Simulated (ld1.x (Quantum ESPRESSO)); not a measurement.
# Pseudopotential generation for Pt: PAW, PBE

Task: generate the file, and judge it by its errors in other configurations, its logarithmic derivatives, its ghosts and its cutoff.

Program: ld1.x (Quantum ESPRESSO) 7.5. Reference atom: PBE, scalar-relativistic, spherical and spin-unpolarised. All values are calculated.

## Step 1: Starting point

Typed settings, in words:

* element: platinum (Pt, Z = 78)
* type: PAW
* frozen core: [Xe] 4f14
* valence charge: 10
* reference configuration: 5d10 6s0 6p0
* partial waves: 6s (bound, empty): rcut 1.70, rcutus 2.10 bohr; 6s channel at 2.2 Ry: rcut 1.70, rcutus 2.10 bohr; 6p (bound, empty): rcut 2.90, rcutus 3.10 bohr; 6p channel at 2.4 Ry: rcut 2.90, rcutus 3.10 bohr; 5d (bound): rcut 1.65, rcutus 2.20 bohr; 5d channel at 0.25 Ry: rcut 1.65, rcutus 2.20 bohr
* local potential: all-electron potential smoothed inside 2.25 bohr (lloc = -1)
* core correction: Bessel-smoothed model core inside 2.20 bohr
* augmentation charge: BESSEL, radius 1.90 bohr

An earlier all-electron run gives the scale for the radii.

All-electron outer shells of the reference configuration (PBE, scalar-relativistic, ld1.x):

```
shell  level (eV)  outermost node (bohr)  outermost maximum (bohr)
   4f      -67.59                      –                      0.38
   5p      -53.73                   0.53                      0.98
   6s       -4.89                   1.15                      2.44
   5d       -4.46                   0.57                      1.28
   6p       -0.56                   1.37                      4.03
```

## Step 2: Generating the potential

Input file Pt.in:

```
 &input
   title='Pt', zed=78., rel=1, dft='PBE', iswitch=3,
   config='[Xe] 4f14 5d10 6s0 6p0',
   nld=3, rlderiv=3.35, eminld=-2.0, emaxld=5.0, deld=0.02
 /
 &inputp
   pseudotype=3, lpaw=.true., tm=.true., lloc=-1, rcloc=2.25,
   nlcc=.true., new_core_ps=.true., rcore=2.20,
   which_augfun='BESSEL', rmatch_augfun=1.90,
   file_pseudopw='Pt.UPF', file_wfcaegen='ae.wfc', file_wfcncgen='nc.wfc', file_beta='beta', file_chi='chi', file_wfcusgen='us.wfc'
 /
6
6S  1  0   0.00   0.00  1.70  2.10  0.0
6S  1  0   0.00   2.20  1.70  2.10  0.0
6P  2  1   0.00   0.00  2.90  3.10  0.0
6P  2  1   0.00   2.40  2.90  3.10  0.0
5D  3  2  10.00   0.00  1.65  2.20  0.0
5D  3  2   0.00   0.25  1.65  2.20  0.0
 &test
   configts(1)='5d10 6s0 6p0'
 /
```

Run with:

```bash
$ ld1.x < Pt.in > Pt.out
```

What the program wrote to Pt.out (without the banner and most projector matrices):

```text
     Program LD1 v.7.5
     --------------------------- All-electron run ----------------------------

     Pt
     scalar relativistic calculation

     atomic number is 78.00
     dft =PBE   lsd =0 sic =0 latt =0  beta=0.20 tr2=1.0E-14
     Exchange-correlation= PBE
                           (   1   4   3   4   0   0   0)
     mesh =1277 r(mesh) =  98.81913 a.u. xmin = -7.00 dx = 0.01250
     1 Ry =  13.60569312 eV, c = 137.03599908

     n l     nl                  e(Ry)          e(Ha)          e(eV)
     1 0     1S 1( 2.00)     -5765.0020     -2882.5010    -78436.8481
     2 0     2S 1( 2.00)     -1012.5869      -506.2935    -13776.9470
     2 1     2P 1( 6.00)      -877.3940      -438.6970    -11937.5538
     3 0     3S 1( 2.00)      -237.7099      -118.8550     -3234.2083
     3 1     3P 1( 6.00)      -198.3477       -99.1738     -2698.6579
     4 0     4S 1( 2.00)       -50.9379       -25.4690      -693.0455
     4 1     4P 1( 6.00)       -38.0322       -19.0161      -517.4539
     3 2     3D 1(10.00)      -155.7049       -77.8524     -2118.4729
     5 0     5S 1( 2.00)        -7.3058        -3.6529       -99.3999
     5 1     5P 1( 6.00)        -3.9493        -1.9747       -53.7332
     4 2     4D 1(10.00)       -22.3692       -11.1846      -304.3481
     4 3     4F 1(14.00)        -4.9681        -2.4840       -67.5942
     5 2     5D 1(10.00)        -0.3279        -0.1639        -4.4612
     6 0     6S 1( 0.00)        -0.3594        -0.1797        -4.8897
     6 1     6P 1( 0.00)        -0.0408        -0.0204        -0.5553

     final scf error:  5.7E-15 reached in  35 iterations

     Etot =  -36827.042042 Ry,  -18413.521021 Ha, -501057.432658 eV

     Ekin =   41083.230702 Ry,   20541.615351 Ha,  558965.829427 eV
     Encl =  -91540.441058 Ry,  -45770.220529 Ha,-1245471.149373 eV
     Eh   =   14338.805890 Ry,    7169.402945 Ha,  195089.392686 eV
     Exc  =    -708.637576 Ry,    -354.318788 Ha,   -9641.505398 eV

     normalization and overlap integrals

     s(1S/1S) =  1.000000  <r> =   0.0171  <r2> =    0.0004  r(max) =   0.0106
     s(2S/2S) =  1.000000  <r> =   0.0723  <r2> =    0.0062  r(max) =   0.0612
     s(2P/2P) =  1.000000  <r> =   0.0652  <r2> =    0.0052  r(max) =   0.0507
     s(3S/3S) =  1.000000  <r> =   0.1871  <r2> =    0.0400  r(max) =   0.1726
     s(3P/3P) =  1.000000  <r> =   0.1882  <r2> =    0.0411  r(max) =   0.1726
     s(4S/4S) =  1.000000  <r> =   0.4150  <r2> =    0.1944  r(max) =   0.3890
     s(4P/4P) =  1.000000  <r> =   0.4419  <r2> =    0.2219  r(max) =   0.4089
     s(3D/3D) =  1.000000  <r> =   0.1704  <r2> =    0.0340  r(max) =   0.1396
     s(5S/5S) =  1.000000  <r> =   0.9537  <r2> =    1.0213  r(max) =   0.8657
     s(5P/5P) =  1.000000  <r> =   1.1084  <r2> =    1.3927  r(max) =   0.9810
     s(4D/4D) =  1.000000  <r> =   0.4682  <r2> =    0.2534  r(max) =   0.4193
     s(4F/4F) =  1.000000  <r> =   0.5163  <r2> =    0.3250  r(max) =   0.3842
     s(5D/5D) =  1.000000  <r> =   1.7721  <r2> =    3.8972  r(max) =   1.2754
     s(6S/6S) =  1.000000  <r> =   3.0454  <r2> =   10.7676  r(max) =   2.4432
     s(6P/6P) =  1.000000  <r> =   5.6035  <r2> =   38.6714  r(max) =   4.0281

     ------------------------ End of All-electron run ------------------------

     --------------------- Generating PAW atomic setup --------------------

      Generating local potential from pseudized AE potential:
      Matching radius rcloc =   2.2500

      Local pseudo, rcloc= 2.267 Estimated cut-off energy=     4.94 Ry

      Computing core charge for nlcc:

       r > 2.21 : true rho core
      Core charge pseudized with two Bessel functions
      Integrated core pseudo-charge :   3.56
      Wfc-us  6S rcutus= 2.103  Estimated cut-off energy=    27.33 Ry
      Wfc-us  6S rcutus= 2.103  Estimated cut-off energy=    13.14 Ry
      Wfc-us  6P rcutus= 3.137  Estimated cut-off energy=     7.37 Ry
      Wfc-us  6P rcutus= 3.137  Estimated cut-off energy=    14.14 Ry
      Wfc-us  5D rcutus= 2.211  Estimated cut-off energy=    23.88 Ry
      Wfc-us  5D rcutus= 2.211  Estimated cut-off energy=    28.90 Ry

     Required augmentation: BESSEL   radius:    1.900000
     Suggested rho cutoff for augmentation:  27.42 Ry

     Estimated PAW energy = -746.869444 Ryd

     The PAW screened D coefficients
     0.46929    -0.82216     0.00000     0.00000     0.00000     0.00000
    -0.82216     0.73995     0.00000     0.00000     0.00000     0.00000
     0.00000     0.00000     0.11535     0.24652     0.00000     0.00000
     0.00000     0.00000     0.24652     0.63470     0.00000     0.00000
     0.00000     0.00000     0.00000     0.00000    -0.88969    -0.52870
     0.00000     0.00000     0.00000     0.00000    -0.52870    -0.31473

     The PAW descreened D coefficients (US)
    -2.29441     0.07408     0.00000     0.00000     0.00000     0.00000
     0.07408     0.62038     0.00000     0.00000     0.00000     0.00000
     0.00000     0.00000    -0.04072    -0.05966     0.00000     0.00000
     0.00000     0.00000    -0.05966    -0.00640     0.00000     0.00000
     0.00000     0.00000     0.00000     0.00000     0.79764     0.55700
     0.00000     0.00000     0.00000     0.00000     0.55700     0.38438

     ------------------- End of pseudopotential generation -------------------

     [... the all-electron block is printed once more ...]


     Computing logarithmic derivative in   3.36040

       Warning: n=1, l=0 expected 0 nodes, found 1
       Setting wfc to zero for this iteration
       (This warning will only be printed once per wavefunction)

       Zero norm: self consistency problem; state:  2 (l=  0, j=0.0)
     Computing logarithmic derivative in   3.36040
     Computing the partial wave expansion
     R is outside the sphere for l=    0 j= 0.00
     R is outside the sphere for l=    0 j= 0.00
     R is outside the sphere for l=    1 j= 0.00
     R is outside the sphere for l=    1 j= 0.00
     R is outside the sphere for l=    2 j= 0.00
     R is outside the sphere for l=    2 j= 0.00

     ---------------------- Testing the pseudopotential ----------------------

     Pt
     scalar relativistic calculation

     atomic number is 78.00   valence charge is 10.00
     dft = SLA  PW   PBX  PBC   lsd =0 sic =0 latt =0  beta=0.20 tr2=1.0E-14
     mesh =1277 r(mesh) =  98.81913 xmin = -7.00 dx = 0.01250

     n l     nl             e AE (Ry)        e PS (Ry)    De AE-PS (Ry)
     3 2     5D   1(10.00)       -0.32789       -0.32789        0.00000
     1 0     6S   1( 0.00)       -0.35939       -0.35939        0.00000
     2 1     6P   1( 0.00)       -0.04081       -0.04081        0.00000

     eps = 8.0E-15  iter =  3

     Etot =  -36827.042042 Ry,  -18413.521021 Ha, -501057.432658 eV
     Etotps =  -746.869448 Ry,    -373.434724 Ha,  -10161.676511 eV

     Ekin =     133.528927 Ry,      66.764463 Ha,    1816.753603 eV
     Encl =    -223.666226 Ry,    -111.833113 Ha,   -3043.134035 eV
     Ehrt =      51.905421 Ry,      25.952710 Ha,     706.209223 eV
     Ecxc =    -708.637569 Ry,    -354.318785 Ha,   -9641.505303 eV
     (Ecc =      -3.333538 Ry,      -1.666769 Ha,     -45.355093 eV)

     ---------------------- End of pseudopotential test ----------------------
```

It took 2.6 s on 1 thread, shared host. This counts the later configuration tests of the new file too.

All-electron and pseudo partial waves u(r) = r·R(r), from the program's wave files:

| r (bohr) | 5d AE | 5d PS | 6s AE | 6s PS |
| --- | --- | --- | --- | --- |
| 0.155 | 0.1621 | 0.0032 | 0.1181 | 0.4199 |
| 0.310 | -0.3497 | 0.0247 | -0.1805 | 0.7647 |
| 0.465 | -0.2549 | 0.0773 | -0.0183 | 0.9768 |
| 0.620 | 0.1148 | 0.1649 | 0.2198 | 1.0283 |
| 0.775 | 0.4479 | 0.2811 | 0.2889 | 0.9255 |
| 0.930 | 0.6654 | 0.4110 | 0.2125 | 0.7044 |
| 1.085 | 0.7773 | 0.5352 | 0.0647 | 0.4189 |
| 1.240 | 0.8143 | 0.6351 | -0.0995 | 0.1251 |
| 1.395 | 0.8047 | 0.6978 | -0.2502 | -0.1321 |
| 1.550 | 0.7688 | 0.7190 | -0.3753 | -0.3284 |
| 1.705 | 0.7196 | 0.7036 | -0.4724 | -0.4608 |
| 1.860 | 0.6651 | 0.6627 | -0.5431 | -0.5424 |
| 2.015 | 0.6099 | 0.6101 | -0.5911 | -0.5912 |
| 2.170 | 0.5564 | 0.5564 | -0.6204 | -0.6204 |
| 2.325 | 0.5059 | 0.5059 | -0.6347 | -0.6347 |
| 2.480 | 0.4591 | 0.4591 | -0.6370 | -0.6370 |
| 2.635 | 0.4161 | 0.4161 | -0.6301 | -0.6301 |
| 2.790 | 0.3768 | 0.3768 | -0.6163 | -0.6163 |
| 2.945 | 0.3411 | 0.3411 | -0.5974 | -0.5974 |
| 3.100 | 0.3088 | 0.3088 | -0.5748 | -0.5748 |
| 3.255 | 0.2796 | 0.2796 | -0.5498 | -0.5498 |
| 3.410 | 0.2532 | 0.2532 | -0.5232 | -0.5232 |
| 3.565 | 0.2293 | 0.2293 | -0.4959 | -0.4959 |
| 3.720 | 0.2078 | 0.2078 | -0.4683 | -0.4683 |
| 3.875 | 0.1884 | 0.1884 | -0.4409 | -0.4409 |
| 4.030 | 0.1708 | 0.1708 | -0.4141 | -0.4141 |

## Step 3: Configuration tests

Input file Pt.test.in:

```
 &input
   title='Pt', zed=78., rel=1, dft='PBE', iswitch=2,
   config='[Xe] 4f14 5d10 6s0 6p0'
 /
 &test
   file_pseudo='Pt.UPF', nconf=8,
   configts(1)='5d10 6s0 6p0',
   configts(2)='5d9 6s1 6p0',
   configts(3)='5d9 6s0 6p0',
   configts(4)='5d8 6s0 6p0',
   configts(5)='5d8 6s1 6p1',
   configts(6)='5d6 6s0 6p0',
   configts(7)='5d9 6s0.5 6p0',
   configts(8)='5d8 6s2 6p0'
 /
```

Run with:

```bash
$ ld1.x < Pt.test.in > Pt.test.out
```

Pt.test.out, the pseudopotential blocks, each with the warnings that came before it:

```text
     Warning: n=1, l=0 expected 0 nodes, found 1
     ---------------------- Testing the pseudopotential ----------------------

     Pt
     scalar relativistic calculation

     atomic number is 78.00   valence charge is 10.00
     dft =SLA  PW   PBX  PBC   lsd =0 sic =0 latt =0  beta=0.20 tr2=1.0E-14
     mesh =1277 r(mesh) =  98.81913 xmin = -7.00 dx = 0.01250

     n l     nl             e AE (Ry)        e PS (Ry)    De AE-PS (Ry)
     3 2     5D   1(10.00)       -0.32789       -0.32789        0.00000
     1 0     6S   1( 0.00)       -0.35939       -0.35939        0.00000
     2 1     6P   1( 0.00)       -0.04081       -0.04081        0.00000

     eps = 8.0E-15  iter =  3

     Etot =  -36827.042042 Ry,  -18413.521021 Ha, -501057.432653 eV
     Etotps =  -746.869448 Ry,    -373.434724 Ha,  -10161.676511 eV

     Ekin =     133.528927 Ry,      66.764463 Ha,    1816.753603 eV
     Encl =    -223.666226 Ry,    -111.833113 Ha,   -3043.134035 eV
     Ehrt =      51.905421 Ry,      25.952710 Ha,     706.209223 eV
     Ecxc =    -708.637569 Ry,    -354.318785 Ha,   -9641.505303 eV
     (Ecc =      -3.333538 Ry,      -1.666769 Ha,     -45.355093 eV)

     ---------------------- End of pseudopotential test ----------------------

     BEWARE! Errors in PS-KS equations
     ---------------------- Testing the pseudopotential ----------------------

     Pt
     [...]
     n l     nl             e AE (Ry)        e PS (Ry)    De AE-PS (Ry)
     3 2     5D   1( 9.00)       -0.45135       -1.05368        0.60233  !
     1 0     6S   1( 1.00)       -0.41593       -0.41593        0.00000
     2 1     6P   1( 0.00)       -0.06177       -0.07333        0.01156  !

     eps = 9.3E-15  iter = 28

     Etot =  -36827.040744 Ry,  -18413.520372 Ha, -501057.414987 eV
     Etotps =  -746.607544 Ry,    -373.303772 Ha,  -10158.113127 eV
     dEtot_ae =       0.001298 Ry
     dEtot_ps =       0.261904 Ry,   Delta E=      -0.260605 Ry

     [...]
     ---------------------- End of pseudopotential test ----------------------

     ---------------------- Testing the pseudopotential ----------------------

     Pt
     [...]
     n l     nl             e AE (Ry)        e PS (Ry)    De AE-PS (Ry)
     3 2     5D   1( 9.00)       -1.05131       -1.05368        0.00237
     1 0     6S   1( 0.00)       -0.94666       -0.94666        0.00000
     2 1     6P   1( 0.00)       -0.48931       -0.48936        0.00006

     eps = 3.2E-15  iter = 10

     Etot =  -36826.365005 Ry,  -18413.182502 Ha, -501048.221089 eV
     Etotps =  -746.191617 Ry,    -373.095809 Ha,  -10152.454153 eV
     dEtot_ae =       0.677038 Ry
     dEtot_ps =       0.677831 Ry,   Delta E=      -0.000793 Ry

     [...]
     ---------------------- End of pseudopotential test ----------------------

     ---------------------- Testing the pseudopotential ----------------------

     Pt
     [...]
     n l     nl             e AE (Ry)        e PS (Ry)    De AE-PS (Ry)
     3 2     5D   1( 8.00)       -1.90197       -1.91264        0.01067  !
     1 0     6S   1( 0.00)       -1.62679       -1.62679        0.00000
     2 1     6P   1( 0.00)       -1.05468       -1.05719        0.00251

     eps = 1.8E-15  iter =  7

     Etot =  -36824.897554 Ry,  -18412.448777 Ha, -501028.255408 eV
     Etotps =  -744.718087 Ry,    -372.359043 Ha,  -10132.405752 eV
     dEtot_ae =       2.144488 Ry
     dEtot_ps =       2.151361 Ry,   Delta E=      -0.006873 Ry

     [...]
     ---------------------- End of pseudopotential test ----------------------

     BEWARE! Errors in PS-KS equations
     Warning: n=3, l=2 expected 0 nodes, found 1
     ---------------------- Testing the pseudopotential ----------------------

     Pt
     [...]
     n l     nl             e AE (Ry)        e PS (Ry)    De AE-PS (Ry)
     3 2     5D   1( 8.00)       -0.73195       -1.33687        0.60492  !
     1 0     6S   1( 1.00)       -0.58012       -0.58012        0.00000
     2 1     6P   1( 1.00)       -0.15448       -0.60047        0.44600  !

     eps = 9.2E-15  iter = 24

     Etot =  -36826.558011 Ry,  -18413.279005 Ha, -501050.847068 eV
     Etotps =  -746.123546 Ry,    -373.061773 Ha,  -10151.527995 eV
     dEtot_ae =       0.484032 Ry
     dEtot_ps =       0.745902 Ry,   Delta E=      -0.261871 Ry

     [...]
     ---------------------- End of pseudopotential test ----------------------

     ---------------------- Testing the pseudopotential ----------------------

     Pt
     [...]
     n l     nl             e AE (Ry)        e PS (Ry)    De AE-PS (Ry)
     3 2     5D   1( 6.00)       -3.87548       -3.93110        0.05562  !
     1 0     6S   1( 0.00)       -3.18993       -3.18993        0.00000
     2 1     6P   1( 0.00)       -2.41356       -2.44071        0.02715  !

     eps = 1.3E-15  iter =  9

     Etot =  -36819.174261 Ry,  -18409.587130 Ha, -500950.386034 eV
     Etotps =  -738.934241 Ry,    -369.467120 Ha,  -10053.712516 eV
     dEtot_ae =       7.867781 Ry
     dEtot_ps =       7.935207 Ry,   Delta E=      -0.067426 Ry

     [...]
     ---------------------- End of pseudopotential test ----------------------

     BEWARE! Errors in PS-KS equations
     ---------------------- Testing the pseudopotential ----------------------

     Pt
     [...]
     n l     nl             e AE (Ry)        e PS (Ry)    De AE-PS (Ry)
     3 2     5D   1( 9.00)       -0.74113       -1.05368        0.31255  !
     1 0     6S   1( 0.50)       -0.67339       -0.67339        0.00000
     2 1     6P   1( 0.00)       -0.26378       -0.34292        0.07913  !

     eps = 7.4E-15  iter = 15

     Etot =  -36826.769265 Ry,  -18413.384633 Ha, -501053.721335 eV
     Etotps =  -746.528309 Ry,    -373.264154 Ha,  -10157.035077 eV
     dEtot_ae =       0.272777 Ry
     dEtot_ps =       0.341139 Ry,   Delta E=      -0.068362 Ry

     [...]
     ---------------------- End of pseudopotential test ----------------------

     BEWARE! Errors in PS-KS equations
     Warning: n=2, l=1 expected 0 nodes, found 1
     ---------------------- Testing the pseudopotential ----------------------

     Pt
     [...]
     n l     nl             e AE (Ry)        e PS (Ry)    De AE-PS (Ry)
     3 2     5D   1( 8.00)       -0.59130       -1.91264        1.32134  !
     1 0     6S   1( 2.00)       -0.47787       -0.47787        0.00000
     2 1     6P   1( 0.00)       -0.08528       -0.08528        0.00000

     eps = 8.7E-15  iter = 27

     Etot =  -36826.966904 Ry,  -18413.483452 Ha, -501056.410345 eV
     Etotps =  -745.673825 Ry,    -372.836913 Ha,  -10145.409236 eV
     dEtot_ae =       0.075138 Ry
     dEtot_ps =       1.195623 Ry,   Delta E=      -1.120484 Ry

     [...]
     ---------------------- End of pseudopotential test ----------------------
```

4 tests gave no usable energy difference (5d9 6s1 6p0; 5d8 6s1 6p1; 5d9 6s0.5 6p0; 5d8 6s2 6p0).

Excitation and ionisation energies from 5d10 6s0 6p0, with the error of the potential.

```csv
valence configuration,charge,ΔE all-electron (eV),error AE − PS (meV)
5d9 6s0 6p0,+1,9.212,-11
5d8 6s0 6p0,+2,29.177,-94
5d6 6s0 6p0,+4,107.047,-917
```

## Step 4: Does it scatter like the atom?

Taken from the files of the generation run. The phase is arctan(r·u′/u) with u = r·R, unwrapped, with energies in Ry. A pole is an energy at which the radial function vanishes at the test radius. The pseudo phase is shifted by a multiple of π to meet the all-electron one at the reference energy. Levels narrower than the energy grid can be missing from the poles. Left out: s, where the overlap operator is not positive , so their phases aren't trusted. The last column is the largest difference on the grid between −1 and +1 Ry.

| channel | radius (bohr) | reference (Ry) | poles AE | poles PS | window around the reference with phases within 0.05 rad (Ry) | largest difference near zero (rad) |
| --- | --- | --- | --- | --- | --- | --- |
| p | 3.36 | -0.04 | 1.40 | 1.40, 4.72 | below 3.4 | 0.001 |
| d | 3.36 | -0.33 | -0.21, 3.27 | -0.21, 3.28 | the whole range | 0.000 |

Phases (rad) along the scan:

| E (Ry) | p AE | p PS | d AE | d PS |
| --- | --- | --- | --- | --- |
| -2.00 | 1.345 | 1.345 | 1.365 | 1.365 |
| -1.52 | 1.306 | 1.305 | 1.335 | 1.335 |
| -1.04 | 1.238 | 1.237 | 1.277 | 1.277 |
| -0.56 | 1.086 | 1.085 | 1.024 | 1.024 |
| -0.08 | 0.487 | 0.487 | -1.702 | -1.702 |
| 0.40 | -1.043 | -1.044 | -1.905 | -1.905 |
| 0.88 | -1.432 | -1.433 | -2.201 | -2.201 |
| 1.36 | -1.563 | -1.564 | -3.329 | -3.330 |
| 1.84 | -1.644 | -1.644 | -4.304 | -4.304 |
| 2.32 | -1.721 | -1.721 | -4.546 | -4.546 |
| 2.80 | -1.832 | -1.833 | -4.649 | -4.649 |
| 3.28 | -2.100 | -2.124 | -4.713 | -4.713 |
| 3.76 | -3.305 | -3.630 | -4.765 | -4.764 |
| 4.24 | -4.288 | -4.459 | -4.818 | -4.817 |
| 4.72 | -4.506 | -4.712 | -4.892 | -4.889 |

## Step 5: Cutoff and ghost test in a Bessel basis

This step uses the generator's waves and projectors in a separate script. Basis: spherical Bessel functions vanishing at 20 bohr, q² up to the cutoff; potential fixed at the reference.

No cutoffs are read. The overlap operator is not positive in s (lowest eigenvalue -0.054), so the test is not defined there. The ghost test is not conclusive.

## Step 6: Summary of results

| quantity | value |
| --- | --- |
| cutoffs | not determined |
| bound ghosts | not determined |
| largest test error (AE − PS) | -917 meV, for 5d6 6s0 6p0 (4 tests unsolved) |
| largest phase difference near zero energy, channels read | 0.001 rad |
| lowest eigenvalue of the overlap (Bessel basis) | -0.054 (s) |

In words: The overlap operator is not positive definite in s, so a plane-wave run would break down once the basis is large enough. The worst unpolarised test, 5d6 6s0 6p0, is off by 917 meV on 107.0 eV; by total energies transferability rates as poor. That test lies far up in energy; among those under 40 eV, nearer to bonding, the largest error is 94 meV. Of the tests 4 gave no usable energy difference, which is a warning in itself. No cutoffs are read. Ghosts could not be judged. Near zero energy the phases of the channels with partial waves that could be evaluated agree within 0.001 rad. All of this concerns the isolated atom, not yet a solid.
